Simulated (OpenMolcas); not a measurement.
# F: a chain of runs

Aim: a series of 9 runs (ROHF/cc-pVTZ, CASSCF(7,4)/cc-pVTZ, CASPT2(7,4)/cc-pVTZ, CASPT2[IPEA 0](7,4)/cc-pVTZ, SC-NEVPT2(7,4)/cc-pVTZ, PC-NEVPT2(7,4)/cc-pVTZ, MC-PDFT[tPBE](7,4)/cc-pVTZ, MC-PDFT[ftPBE](7,4)/cc-pVTZ, and more) of F. 

Program for the calculation: OpenMolcas 26.06.

## (1) A single-point energy at ROHF/cc-pVTZ (run 1)

step1.inp reads:

```
* F Hartree-Fock

&GATEWAY
 BasLib=$CurrDir
 Coord
 1
 angstrom
 F        0.000000       0.000000       0.000000
 Basis=cc-pVTZ
 Group=NoSym

&SEWARD

&SCF
 UHF
 Spin=2
 PrOrbitals=1 1

&RASSCF
 FileOrb=$Project.UnaOrb
 Spin=2
 Nactel=1 0 0
 Inactive=4
 Ras2=1
 OutOrbitals=Canonical
 OrbListing=Nothing
```

The basis set cc-pVTZ is read from a file made from the Basis Set Exchange's data (not shown).

The run is started by

```console
$ export MOLCAS_MEM=1860
$ pymolcas step1.inp > step1.log
```

The log of the run:

```text
--- Start Module: gateway ---
[...]
--- Stop Module: gateway /rc=_RC_ALL_IS_WELL_ ---
[...]
      Basis functions           30
[...]
--- Start Module: scf ---
[...]
       Convergence after   9 Iterations
[...]
::    Total SCF energy                                -99.4055248597
[...]
      Total spin, S                                     0.5017057916
[...]
--- Stop Module: scf /rc=_RC_ALL_IS_WELL_ ---
--- Start Module: rasscf ---
[...]
      Number of active orbitals                  1
[...]
      Spin quantum number                      0.5
[...]
      Active orbitals                            1
[...]
      Number of CSFs                             1
[...]
      Number of root(s) required                 1
[...]
      Convergence after  6 iterations
[...]
      printout of CI-coefficients larger than  0.05 for root  1
      energy=     -99.400935
      conf/sym  1     Coeff  Weight
             1  u   1.00000 1.00000
      Natural orbitals and occupation numbers for root  1
      sym 1:   1.000000
      ************************************************************************************************************************
      *                                                    Final results                                                     *
[...]
::    RASSCF root number  1 Total energy:    -99.40093527
[...]
      Total electronic charge=    9.000000
      Total            charge=   -0.000000
[...]
      Dipole Moment (debye):
      Origin of the operator (angstrom)=    0.0000    0.0000    0.0000
                   X= -3.2431E-16               Y=  2.8782E-17               Z=  3.4847E-16           Total=  4.7690E-16
      Quadrupole Moment (debye*angstrom):
[...]
--- Stop Module: rasscf /rc=_RC_ALL_IS_WELL_ ---
[...]
```

It took 3.9 s on 1 thread of AMD EPYC 7R43 (Zen 3), shared host; peak memory 0.37 GiB.

## (2) The F atom: the energy at CASSCF(7,4)/cc-pVTZ (run 2)

step2.input reads:

```
* F CASSCF
&GATEWAY
BasLib=$CurrDir
Coord
1
angstrom
F        0.000000       0.000000       0.000000
Basis=cc-pVTZ
Group=NoSym
&SEWARD
&RASSCF
FileOrb=$CurrDir/step1.RasOrb
Spin=2
Nactel=7 0 0
Inactive=1
Ras2=4
OrbListing=Nothing
OrbAppear=Compact
```

The basis set cc-pVTZ is read from a file made from the Basis Set Exchange's data (not shown).

Run the same way, it converges to -99.40094 Eh (log not shown).

Runs 3 to 8 aren't shown in full; the table further down has their settings and results.

## (3) The F atom: the energy at MRCI(7,4)/cc-pVTZ (run 9)

step9.input reads:

```
>>> EXPORT MOLCAS_PRINT=2

&gateway
 baslib = $CurrDir
 coord
 1
 angstrom
 F        0.000000       0.000000       0.000000
 basis = cc-pVTZ
 group = NoSym

&seward

&rasscf
 fileorb = $CurrDir/step2.RasOrb
 spin = 2
 nactel = 7 0 0
 inactive = 1
 ras2 = 4
 orblisting = Nothing
 orbappear = Compact

&motra
 lumorb
 frozen = 1

&guga
 electrons = 7
 spin = 2
 inactive = 0
 active = 4
 ciall = 1

&mrci
 sdci
```

The basis set cc-pVTZ is read from a file made from the Basis Set Exchange's data (not shown).

Run the same way, it converges to -99.61239 Eh (log not shown).

## (4) The series

```
run                        level   active rule  inactive  energy (Eh)  dipole moment (D) of the reference  wall time
  1                 ROHF/cc-pVTZ             –         –   -99.400935                                0.00      3.9 s
  2          CASSCF(7,4)/cc-pVTZ  full valence         1   -99.400935                                0.00      2.9 s
  3          CASPT2(7,4)/cc-pVTZ  full valence         1   -99.608579                                0.00      3.3 s
  4  CASPT2[IPEA 0](7,4)/cc-pVTZ  full valence         1   -99.610948                                0.00      3.3 s
  5       SC-NEVPT2(7,4)/cc-pVTZ  full valence         1   -99.585731                                0.00      3.6 s
  6       PC-NEVPT2(7,4)/cc-pVTZ  full valence         1   -99.586100                                0.00      3.6 s
  7   MC-PDFT[tPBE](7,4)/cc-pVTZ  full valence         1   -99.646756                                0.00      3.6 s
  8  MC-PDFT[ftPBE](7,4)/cc-pVTZ  full valence         1   -99.677642                                0.00      3.6 s
  9            MRCI(7,4)/cc-pVTZ  full valence         1   -99.612387                                0.00      3.6 s
```

## (5) What came out

| quantity | value |
| --- | --- |
| F atom, run 9: total energy | -99.61239 Eh |
| F atom, run 9: dipole moment (CASSCF density) | 0.00 D |

In words: Below the ROHF energy at the same shape and in the same basis (cc-pVTZ): CASSCF(7,4) +0.0 mEh; CASPT2(7,4) -207.6 mEh; CASPT2[IPEA 0](7,4) -210.0 mEh; SC-NEVPT2(7,4) -184.8 mEh; PC-NEVPT2(7,4) -185.2 mEh; MRCI(7,4) -211.5 mEh. Active-space methods hold only the correlation inside their space unless a perturbation or CI step follows. All runs together took 31 s, the longest 3.9 s.
